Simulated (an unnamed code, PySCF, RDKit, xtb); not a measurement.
# Solving B2H2SO, step by step

Only the formula B2H2SO is given. Aim: find the structure of lowest free energy at 298.15 K, then its properties.

The funnel: GFN2-xTB relaxations, single points with a density functional, relaxations at r2SCAN-D4/def2-SVP, harmonic vibrations, and a last energy at a higher level. All values are calculated.

4 further runs of the same task are left out: 4 set aside as unsound or not needed.

## 1. Candidates

All bonding patterns within simple valence rules are listed by program: one Lewis structure each, at most two rings and one unusual centre or charged pair. O–O, O–halogen and N–halogen bonds and N–N–N chains are not drawn. That gives 81 candidates, of which 2 could not be built in three dimensions.

c058 [BH2-]1B2O[S@+]12; c104 [B]OSB (triplet); c110 B=BOS; c148 O=BBS; c149 BB=S=O; c156 O=[BH-][B+]S; c171 B=[SH]B=O; c172 [BH2-]1B2S[O+]12; c181 B#S(B)=O; c183 S=[B-]1B[OH+]1; c186 B1=[S+][BH2-]O1; c201 S[B-]1=B[OH+]1; c203 B=S=BO; c208 b1[bH-][oH+]s1; c210 [B]OSB; c214 S[B@@H-]1[B+]O1; c219 O=S1BB1; c231 B#[B-][SH+]O; c242 [B+]1[BH2-]OS1; c260 O/B=B/S; c283 B1[B@@H-]2O[S@+]12; c288 BSB=O; c305 B=B[SH]=O; c316 [B+]=[BH-]SO; c346 B=[B-]1O[SH+]1; c348 O1B2[SH+][B@H-]12; c357 BB1OS1; c389 B1=[SH]BO1; c391 [B]OBS (triplet); c404 [BH+][B@@H-]1OS1; c437 B=[S+][BH-]=O; c440 [SH2+][B-]1=BO1; c442 B#SOB; c463 B/B=[O+]\[S-]; c468 O=[B-]1B[SH+]1; c491 B=[BH-][O+]=S; c528 B1=[SH]OB1; c554 b1[bH-][sH+]o1; c561 [OH2+][B-]1=BS1; c570 O=[S@@H]1=BB1; and 39 more.

Candidates are built by distance geometry, with a force field where one applies, in up to four conformers (letters a to d). 16 starts with atoms placed at random are added, to find patterns that the rules miss.

## 2. Search with GFN2-xTB

All 98 starts are relaxed the same way. One of them, c594a (enumerated, embedded by distance geometry and UFF), in full:

start.xyz reads:

```xyz
6
c594a
B     -0.495992     3.142037     1.159228
B     -1.521933     1.928795     0.457932
O      0.087019     3.638231     2.412370
S     -0.453300     2.922377    -0.594082
H     -0.484173     4.459706     2.613383
H     -2.023073     0.866546     0.688314
```

Command:

```bash
xtb start.xyz --gfn 2 --opt
```

The program printed, cut to the lines that bear on the results:

```text
* xtb version 6.7.1
[...]
          :  # basis functions                  24          :
[...]
          :  # electrons                        20          :
[...]
          :  Hamiltonian                  GFN2-xTB          :
[...]
          :  net charge                          0          :
          :  unpaired electrons                  0          :
[...]
   *** convergence criteria satisfied after 12 iterations ***
[...]
   *** GEOMETRY OPTIMIZATION CONVERGED AFTER 21 ITERATIONS ***
[...]
   *** convergence criteria satisfied after 3 iterations ***
[...]
         ::                     SUMMARY                     ::
         :::::::::::::::::::::::::::::::::::::::::::::::::::::
         :: total energy             -10.834034656916 Eh    ::
         :: gradient norm              0.000568166803 Eh/a0 ::
         :: HOMO-LUMO gap              2.861899312412 eV    ::
         ::.................................................::
         :: SCC energy               -10.917478886032 Eh    ::
         :: -> isotropic ES            0.063901333190 Eh    ::
         :: -> anisotropic ES          0.000746078776 Eh    ::
         :: -> anisotropic XC         -0.002844909864 Eh    ::
         :: -> dispersion             -0.002590814443 Eh    ::
         :: repulsion energy           0.083444229116 Eh    ::
         :: add. restraining           0.000000000000 Eh    ::
         :: total charge               0.000000000000 e     ::
         :::::::::::::::::::::::::::::::::::::::::::::::::::::
[...]
        10        2.0000           -0.3706880             -10.0869 (HOMO)
        11                         -0.2655151              -7.2250 (LUMO)
[...]
     #   Z          covCN         q      C6AA      α(0)
     1   5          2.660     0.302    17.155     6.973
     2   5          2.819     0.184    18.487     7.183
     3   8          1.594    -0.419    21.247     6.221
     4  16          1.797    -0.296   153.870    20.879
     5   1          0.806     0.312     0.687     1.302
     6   1          0.942    -0.083     5.009     3.499
[...]
     #   Z sym  total        # sym  WBO       # sym  WBO       # sym  WBO
 ---------------------------------------------------------------------------
     1   5      3.348 --     3      1.303     2      1.062     4      0.969
     2   5      3.355 --     4      1.281     1      1.062     6      0.980
     3   8      2.258 --     1      1.303     5      0.869
     4  16      2.337 --     2      1.281     1      0.969
     5   1      0.903 --     3      0.869
     6   1      0.993 --     2      0.980
 ---------------------------------------------------------------------------
[...]
molecular dipole:
                 x           y           z       tot (Debye)
 q only:        0.077       0.192       0.607
   full:        0.210       0.418       0.599       1.932
molecular quadrupole (traceless):
[...]
          | TOTAL ENERGY              -10.834034656916 Eh   |
          | GRADIENT NORM               0.000568166803 Eh/α |
          | HOMO-LUMO GAP               2.861899312412 eV   |
           -------------------------------------------------
[...]
```

## 3. The minima found

92 of the 98 relaxations converged; 48 ended on a minimum already found. 44 distinct structures remain, the lowest 22 here:

| label | start | SMILES after | spin | energy (kcal/mol) | note |
| --- | --- | --- | --- | --- | --- |
| c491a | drawn | BOB=S | singlet | 0.0 | bonds changed |
| c813a | drawn and random | [O]1[BH]2[S][BH]12 ‡ | singlet | 12.7 | bonds changed |
| c039 | random and drawn | BSB=O | singlet | 12.9 |  |
| c214a | drawn and random | O=BBS | singlet | 29.9 | bonds changed |
| c412 | random and drawn | O=BBS | singlet | 30.8 |  |
| c349 | random | B=O.B=S | singlet | 31.1 | fell apart |
| c186a | drawn | [O]1[B]2[S][BH2]12 ‡ | singlet | 31.7 | bonds changed |
| c352 | random and drawn | OBB=S | singlet | 45.0 |  |
| c478 | random and drawn | OB1BS1 | singlet | 45.0 |  |
| c605a | drawn and random | OBB=S | singlet | 45.2 |  |
| c790 | random and drawn | SB1BO1 | singlet | 49.3 |  |
| c849b | drawn and random | [B]OBS | singlet | 55.6 | bonds changed |
| c674a | drawn | [B@@H-]12[B@H-]3[O+]1[S@@+]23 | singlet | 72.2 | bonds changed |
| c104a | drawn | [O][B][BH2][S] ‡ | triplet | 72.4 | bonds changed |
| c634a | drawn | B1BSO1 | singlet | 75.2 | bonds changed |
| c982 | random | [BH][O][B][SH] ‡ | singlet | 76.8 |  |
| c172a | drawn | BB1OS1 | singlet | 78.2 | bonds changed |
| c181a | drawn | [BH2-]1B2O[S@+]12 | singlet | 80.2 | bonds changed |
| c437a | drawn | [B][O][B][S].[H][H] ‡ | singlet | 82.4 | fell apart |
| c210a | drawn | [B]OSB | singlet | 88.5 |  |
| c899a | drawn | [OH+]1B2S[B@H-]12 | singlet | 98.4 |  |
| c952a | drawn | B#SBO | singlet | 99.6 |  |

‡ marks the bonded skeleton alone, with all bonds drawn single: no Lewis structure was assigned that passes a check against the bond lengths.

GFN2-xTB has no spin polarisation, so it can't rank spin states and is rough for open shells.

## 4. Screening with a density functional

A choice of the minima (the low ones first, few conformers of a pattern, up to a cap) and the lowest that fell apart get a single point at r2SCAN-D4/def2-SVP on the tight-binding geometry, and one at HF/STO-3G for comparison. The lowest singlets are also tried as triplets at the same geometry (label ending in t). The first, c491a:

input.yaml reads:

```yaml
basis:
  gaussian:
    orbitals: def2-SVP
crystal:
  periodic: [false, false, false]
  atoms:
    - {symbol: B, position_ang: [-1.430234, 3.157626, -0.133982]}
    - {symbol: B, position_ang: [-0.341890, 2.543043, 2.130780]}
    - {symbol: O, position_ang: [-0.894937, 2.855887, 0.975133]}
    - {symbol: S, position_ang: [-2.114005, 3.548595, -1.549958]}
    - {symbol: H, position_ang: [0.830589, 2.569974, 2.224261]}
    - {symbol: H, position_ang: [-1.039801, 2.247177, 3.030483]}
scf:
  lower_state_search: "off"
hamiltonian:
  xc: {name: r2SCAN}
  dispersion: d4
```

Command:

```bash
dft run input.yaml --threads 2 --pin off --max-ram 4350MiB --events-out events.jsonl --progress --plain --runs-dir runs
```

The program printed:

```text
Warning: RAYON_NUM_THREADS=2 ignored (pool sized by the plan → 2); use --threads N
Functional definition: r2SCAN
  name "r2SCAN"
  parameter k0 = 0.174
  parameter k1 = 0.065
  parameter a1 = 4.9479
  exchange = r2scan_x(k0 = k0, k1 = k1, a1 = a1)
  correlation = r2scan_c
these checks for a lower state are left out or cut short: stability, starts, cluster_reference, orbital_swaps, neighbouring_geometries, increment
772 factors; their error is unknown
mean field evaluation 1: about -14257.7734 eV, gradient 4.2e1 eV
mean field evaluation 2: about -14249.6115 eV, gradient 7.7e1 eV
mean field evaluation 4: about -14261.0569 eV, gradient 6.1e0 eV
mean field evaluation 8: about -14261.1444 eV, gradient 1.1e-1 eV
mean field -14261.14447218 eV, -524.0873928018 hartree, gradient 8.8e-6 eV, S^2 0.000000; 0 other end points of the search recorded, 0 dependent functions left out
reference -14261.14448118 eV, -524.0873931324 hartree; 18, 18 occupied and 52, 52 virtual orbitals, 772 factors
Total energy: -14261.16988615 eV, -524.0883267479 hartree
Checks for a lower state left out: stability, starts, cluster_reference, orbital_swaps, neighbouring_geometries, increment
```

It took 1.2 s on 2 threads of Arm Neoverse V2, shared host.

Relative energies in kcal/mol, each column from its lowest structure that stays in one piece:

| label | SMILES | spin | GFN2-xTB | HF/STO-3G | r2SCAN-D4/def2-SVP |
| --- | --- | --- | --- | --- | --- |
| c813a | [O]1[BH]2[S][BH]12 ‡ | singlet | 12.7 | 0.0 | 0.0 |
| c491a | BOB=S | singlet | 0.0 | 10.5 | 7.1 |
| c039 | BSB=O | singlet | 12.9 | 12.6 | 18.9 |
| c214a | O=BBS | singlet | 29.9 | 28.3 | 21.9 |
| c349 | B=O.B=S | singlet | 31.1 | 59.6 | 39.3 |
| c491at | BOB=S | triplet | – | – | 102.2 |
| c813at | [O]1[BH]2[S][BH]12 ‡ | triplet | – | – | 112.0 |
| c039t | BSB=O | triplet | – | – | 132.2 |

‡ marks the bonded skeleton alone, with all bonds drawn single: no Lewis structure was assigned that passes a check against the bond lengths.

## 5. Refinement at r2SCAN-D4/def2-SVP

3 candidates are relaxed at r2SCAN-D4/def2-SVP (chosen among the lowest in one piece). The first, c813a:

input.yaml reads:

```yaml
crystal:
  periodic: [false, false, false]
  atoms:
    - {symbol: B, position_ang: [-0.463751, 3.494526, 1.690151]}
    - {symbol: B, position_ang: [-1.081174, 2.099535, 0.568216]}
    - {symbol: O, position_ang: [-0.592491, 2.135402, 1.852112]}
    - {symbol: S, position_ang: [-0.426243, 3.648446, -0.118950]}
    - {symbol: H, position_ang: [-0.554321, 4.297979, 2.523758]}
    - {symbol: H, position_ang: [-1.860592, 1.347215, 0.149527]}
basis:
  gaussian:
    orbitals: def2-SVP
scf:
  lower_state_search: "off"
hamiltonian:
  xc: r2scan
  dispersion: d4
relax:
  f_tol: 0.003
```

Command:

```bash
dft run input.yaml --threads 2 --pin off --max-ram 4350MiB --events-out events.jsonl --progress --plain --runs-dir runs
```

The program printed, cut to the lines that bear on the results:

```text
Warning: RAYON_NUM_THREADS=2 ignored (pool sized by the plan → 2); use --threads N
[...]
[... 2 set-up lines as earlier in the session ...]
[...]
772 factors; their error is unknown
[...]
mean field -14261.45303383 eV, -524.0987322333 hartree, gradient 6.3e-6 eV, S^2 0.000000; 0 other end points of the search recorded, 0 dependent functions left out
[...]
reference -14261.45304207 eV, -524.0987325359 hartree; 18, 18 occupied and 52, 52 virtual orbitals, 772 factors
relax step   1: F+E_penalty+E_count = -14261.47921641 eV  Δ(F+E_penalty+E_count) = +0.000e0 eV  max|allowed force component| = 1.218e0 eV/Å  Δτ_max = 0.0000 Å  (15 SCF iters, accepted)
[...]
relax step   3: F+E_penalty+E_count = -14261.58876767 eV  Δ(F+E_penalty+E_count) = -2.667e-2 eV  max|allowed force component| = 3.019e-1 eV/Å  Δτ_max = 0.0426 Å  (20 SCF iters, accepted)
[...]
relax step  11: F+E_penalty+E_count = -14261.59859793 eV  Δ(F+E_penalty+E_count) = -6.697e-7 eV  max|allowed force component| = 1.335e-4 eV/Å  Δτ_max = 0.0003 Å  (12 SCF iters, accepted)
Total energy: -14261.59860626 eV, -524.1040819213 hartree
Atom 0 at    -0.483746     3.519195     1.707236 Å, force     0.000034    -0.000045     0.000130 eV/Å
Atom 1 at    -1.115368     2.092397     0.559149 Å, force    -0.000002    -0.000133     0.000075 eV/Å
Atom 2 at    -0.795425     2.178695     1.910256 Å, force    -0.000062     0.000131    -0.000133 eV/Å
Atom 3 at    -0.516079     3.695639    -0.128627 Å, force    -0.000051     0.000000     0.000033 eV/Å
Atom 4 at    -0.338547     4.339525     2.572469 Å, force     0.000055     0.000056    -0.000024 eV/Å
Atom 5 at    -1.729407     1.197651     0.044331 Å, force     0.000025    -0.000009    -0.000080 eV/Å
Dipole moment:    -0.017759    -0.020923     0.035772 e Å
Checks for a lower state left out: stability, starts, cluster_reference, orbital_swaps, neighbouring_geometries, increment
```

Run time: 11 s. Hardware: 2 threads of Arm Neoverse V2, shared host.

Energy change by step (eV): 0.0000, -0.0829, -0.1096, -0.1124, -0.1163, -0.1192, -0.1194, -0.1194, -0.1194, -0.1194, -0.1194.

After the run. Bond lengths: B1–O3 1.391 Å, B2–O3 1.391 Å, B1–S4 1.845 Å, B2–S4 1.845 Å, B1–H5 1.201 Å, B2–H6 1.201 Å. Angles: B1–O3–B2 88.3°, O3–B1–S4 103.5°, O3–B2–S4 103.5°, B1–S4–B2 63.4°, O3–B1–H5 125.5°, S4–B1–H5 130.8°, O3–B2–H6 125.5°, S4–B2–H6 130.8°.

## 6. The relaxed candidates

| label | spin | r2SCAN-D4/def2-SVP (kcal/mol) | r2SCAN-D4/def2-SVP, relaxed (kcal/mol) | time |
| --- | --- | --- | --- | --- |
| c813a | singlet | 0.0 | 0.0 | 11 s |
| c491a | singlet | 7.1 | 7.8 | 5.4 s |
| c039 | singlet | 18.9 | 20.0 | 7.8 s |

c813a: Bond lengths: B1–O3 1.391 Å, B2–O3 1.391 Å, B1–S4 1.845 Å, B2–S4 1.845 Å, B1–H5 1.201 Å, B2–H6 1.201 Å. Angles: B1–O3–B2 88.3°, O3–B1–S4 103.5°, O3–B2–S4 103.5°, B1–S4–B2 63.4°, O3–B1–H5 125.5°, S4–B1–H5 130.8°, O3–B2–H6 125.5°, S4–B2–H6 130.8°.

c491a: Bond lengths: B1–O3 1.299 Å, B2–O3 1.359 Å, B1–S4 1.626 Å, B2–H5 1.205 Å, B2–H6 1.205 Å. Angles: B1–O3–B2 179.7°, O3–B1–S4 180.0°, O3–B2–H5 117.9°, O3–B2–H6 118.0°, H5–B2–H6 124.1°.

c039: Bond lengths: B2–O3 1.210 Å, B1–S4 1.804 Å, B2–S4 1.778 Å, B1–H5 1.201 Å, B1–H6 1.200 Å. Angles: O3–B2–S4 178.2°, B1–S4–B2 98.9°, S4–B1–H5 114.6°, S4–B1–H6 121.3°, H5–B1–H6 124.1°.

## 7. Are they minima? Harmonic frequencies

The lowest few in one piece go on as finalists. Harmonic vibrations at r2SCAN-D4/def2-SVP test each finalist and give the zero-point energy and the thermal terms. The first, c813a:

input.yaml reads:

```yaml
basis:
  gaussian:
    orbitals: def2-SVP
crystal:
  periodic: [false, false, false]
  atoms:
    - {symbol: B, position_ang: [-0.483746, 3.519195, 1.707236]}
    - {symbol: B, position_ang: [-1.115368, 2.092397, 0.559149]}
    - {symbol: O, position_ang: [-0.795425, 2.178695, 1.910256]}
    - {symbol: S, position_ang: [-0.516079, 3.695639, -0.128627]}
    - {symbol: H, position_ang: [-0.338547, 4.339525, 2.572469]}
    - {symbol: H, position_ang: [-1.729407, 1.197651, 0.044331]}
hamiltonian:
  xc: {name: r2SCAN}
  dispersion: d4
scf:
  lower_state_search: "off"
phonons: {}
```

Command:

```bash
dft run input.yaml --threads 2 --pin off --max-ram 4350MiB --events-out events.jsonl --progress --plain --runs-dir runs
```

The program printed, cut to the lines that bear on the results:

```text
Warning: RAYON_NUM_THREADS=2 ignored (pool sized by the plan → 2); use --threads N
[... 2 set-up lines as earlier in the session ...]
[...]
772 factors; their error is unknown
[...]
mean field -14261.57248536 eV, -524.1031219961 hartree, gradient 1.1e-6 eV, S^2 0.000000; 0 other end points of the search recorded, 0 dependent functions left out
[...]
reference -14261.57249369 eV, -524.1031223021 hartree; 18, 18 occupied and 52, 52 virtual orbitals, 772 factors
[...]
772 factors; their error is unknown
mean field -14261.57245025 eV, -524.1031207058 hartree, gradient 1.1e-6 eV, S^2 0.000000; 0 other end points of the search recorded, 0 dependent functions left out
[...]
reference -14261.57245858 eV, -524.1031210119 hartree; 18, 18 occupied and 52, 52 virtual orbitals, 772 factors
[...]
772 factors; their error is unknown
[...]
reference -14261.57244982 eV, -524.1031206899 hartree; 18, 18 occupied and 52, 52 virtual orbitals, 772 factors
Total energy: -14261.59860564 eV, -524.1040818986 hartree
Atom 0 at    -0.483746     3.519195     1.707236 Å, force     0.000032    -0.000082     0.000142 eV/Å
Atom 1 at    -1.115368     2.092397     0.559149 Å, force     0.000009    -0.000132     0.000101 eV/Å
Atom 2 at    -0.795425     2.178695     1.910256 Å, force    -0.000066     0.000163    -0.000166 eV/Å
Atom 3 at    -0.516079     3.695639    -0.128627 Å, force    -0.000054     0.000003     0.000026 eV/Å
Atom 4 at    -0.338547     4.339525     2.572469 Å, force     0.000054     0.000058    -0.000024 eV/Å
Atom 5 at    -1.729407     1.197651     0.044331 Å, force     0.000024    -0.000010    -0.000079 eV/Å
Dipole moment:    -0.017759    -0.020922     0.035772 e Å
Vibrations: 136.47 579.71 611.35 781.85 818.24 824.09 948.42 1023.94 1077.80 1301.79 2669.83 2681.71 cm⁻¹, zero-point energy 0.834116 eV
Checks for a lower state left out: stability, starts, cluster_reference, orbital_swaps, neighbouring_geometries, increment
```

Run time: 17 s. Hardware: 2 threads of Arm Neoverse V2, shared host.

## 8. c491a is a saddle point: moving off it

The lowest mode of c491a is imaginary, 72i cm⁻¹. The structure is pushed 0.25 Å along it and relaxed again.

input.yaml reads:

```yaml
crystal:
  periodic: [false, false, false]
  atoms:
    - {symbol: B, position_ang: [-1.421272, 3.182283, -0.183950]}
    - {symbol: B, position_ang: [-0.405607, 2.512597, 2.197021]}
    - {symbol: O, position_ang: [-0.774278, 2.883872, 0.904601]}
    - {symbol: S, position_ang: [-2.166462, 3.542464, -1.575625]}
    - {symbol: H, position_ang: [0.773547, 2.508156, 2.453327]}
    - {symbol: H, position_ang: [-1.289284, 2.248729, 3.003600]}
basis:
  gaussian:
    orbitals: def2-SVP
hamiltonian:
  xc: {name: r2SCAN}
  dispersion: d4
scf:
  lower_state_search: "off"
relax:
  f_tol: 0.003
```

Command:

```bash
dft run input.yaml --threads 2 --pin off --max-ram 4350MiB --events-out events.jsonl --progress --plain --runs-dir runs
```

The program printed, cut to the lines that bear on the results:

```text
Warning: RAYON_NUM_THREADS=2 ignored (pool sized by the plan → 2); use --threads N
[...]
[... 2 set-up lines as earlier in the session ...]
[...]
772 factors; their error is unknown
[...]
mean field -14261.21024382 eV, -524.0898098651 hartree, gradient 8.7e-7 eV, S^2 0.000000; 0 other end points of the search recorded, 0 dependent functions left out
[...]
reference -14261.21025285 eV, -524.0898101969 hartree; 18, 18 occupied and 52, 52 virtual orbitals, 772 factors
relax step   1: F+E_penalty+E_count = -14261.23543706 eV  Δ(F+E_penalty+E_count) = +0.000e0 eV  max|allowed force component| = 1.145e0 eV/Å  Δτ_max = 0.0000 Å  (15 SCF iters, accepted)
[...]
relax step   4: F+E_penalty+E_count = -14261.26554044 eV  Δ(F+E_penalty+E_count) = -1.852e-3 eV  max|allowed force component| = 3.595e-2 eV/Å  Δτ_max = 0.0092 Å  (21 SCF iters, accepted)
[...]
relax step  15: F+E_penalty+E_count = -14261.28309090 eV  Δ(F+E_penalty+E_count) = -4.658e-6 eV  max|allowed force component| = 1.240e-3 eV/Å  Δτ_max = 0.0019 Å  (14 SCF iters, accepted)
Total energy: -14261.28309998 eV, -524.0924872793 hartree
Atom 0 at    -1.345390     3.161412    -0.137683 Å, force    -0.000105     0.000024     0.000004 eV/Å
Atom 1 at    -0.393436     2.541846     2.132485 Å, force     0.001240     0.000300    -0.001033 eV/Å
Atom 2 at    -0.478548     2.911781     0.816350 Å, force    -0.000655    -0.000244     0.000904 eV/Å
Atom 3 at    -2.368056     3.482495    -1.357145 Å, force     0.000031     0.000063    -0.000321 eV/Å
Atom 4 at     0.711975     2.436770     2.594871 Å, force    -0.000502    -0.000114     0.000309 eV/Å
Atom 5 at    -1.409900     2.343799     2.750096 Å, force    -0.000009    -0.000029     0.000138 eV/Å
Dipole moment:     0.230290    -0.112193     0.415767 e Å
Checks for a lower state left out: stability, starts, cluster_reference, orbital_swaps, neighbouring_geometries, increment
```

Wall time 14 s (2 threads of Arm Neoverse V2, shared host).

The energy changes by -0.54 kcal/mol.

## 9. Zero-point energy and free-energy terms

At 298.15 K and 1 atm, ideal gas, rigid rotor and harmonic oscillator:

| label | SMILES | spin | point group | lowest mode (cm⁻¹) | zero-point (kcal/mol) | G − E (kcal/mol) |
| --- | --- | --- | --- | --- | --- | --- |
| c813a | [O]1[BH]2[S][BH]12 ‡ | singlet | Cs | 136 | 19.2 | 2.4 |
| c491a | BOB=S | singlet | Cs | 97 | 19.2 | 1.8 |
| c039 | BSB=O | singlet | Cs | 145 | 18.7 | 1.4 |

‡ marks the bonded skeleton alone, with all bonds drawn single: no Lewis structure was assigned that passes a check against the bond lengths.

## 10. Energies at the top level

Single points at CCSD(T)/def2-TZVPP on the refined geometries decide the order.

c813a, CCSD(T)/def2-TZVPP:

input.yaml reads:

```yaml
crystal:
  periodic: [false, false, false]
  atoms:
    - {symbol: B, position_ang: [-0.483746, 3.519195, 1.707236]}
    - {symbol: B, position_ang: [-1.115368, 2.092397, 0.559149]}
    - {symbol: O, position_ang: [-0.795425, 2.178695, 1.910256]}
    - {symbol: S, position_ang: [-0.516079, 3.695639, -0.128627]}
    - {symbol: H, position_ang: [-0.338547, 4.339525, 2.572469]}
    - {symbol: H, position_ang: [-1.729407, 1.197651, 0.044331]}
basis:
  gaussian:
    orbitals: def2-TZVPP
correlation:
  method: ccsd_t
  frozen_orbitals: {B: 1, H: 0, O: 1, S: 5}
```

Command:

```bash
dft run input.yaml --threads 2 --pin off --max-ram 4350MiB --events-out events.jsonl --progress --plain --runs-dir runs
```

The program printed, cut to the lines that bear on the results:

```text
Warning: RAYON_NUM_THREADS=2 ignored (pool sized by the plan → 2); use --threads N
Functional definition: HF
  name "HF"
[...]
989 factors; integrals over basis functions are off by at most 1.4e-3 eV
[...]
mean field -14234.19019893 eV, -523.0968415301 hartree, gradient 2.7e-6 eV, S^2 0.000000; 0 other end points of the search recorded, 0 dependent functions left out
8 core orbitals not correlated: weight in the atoms' cores, before any rotation towards them, 1.000 or more for the frozen orbitals, at most 0.000 for the correlated occupied ones
reference -14234.19019893 eV, -523.0968415301 hartree; 10, 10 occupied and 145, 145 virtual orbitals, 989 factors
second order -16.09317353 eV of doubles, -0.00000000 eV of singles
cycle   1  -16.27270396 eV  change   -1.8e-1 eV  update   9.8e-2
[...]
cycle  10  -16.78583366 eV  change    1.7e-5 eV  update   1.1e-5
perturbative correction -0.78684527 eV, -0.0289160302 hartree
Total energy: -14251.76287785 eV, -523.7426255693 hartree
```

Run time: 9 s. Hardware: 2 threads of Arm Neoverse V2, shared host; peak memory 0.89 GiB.

[end of part 1 of 2]
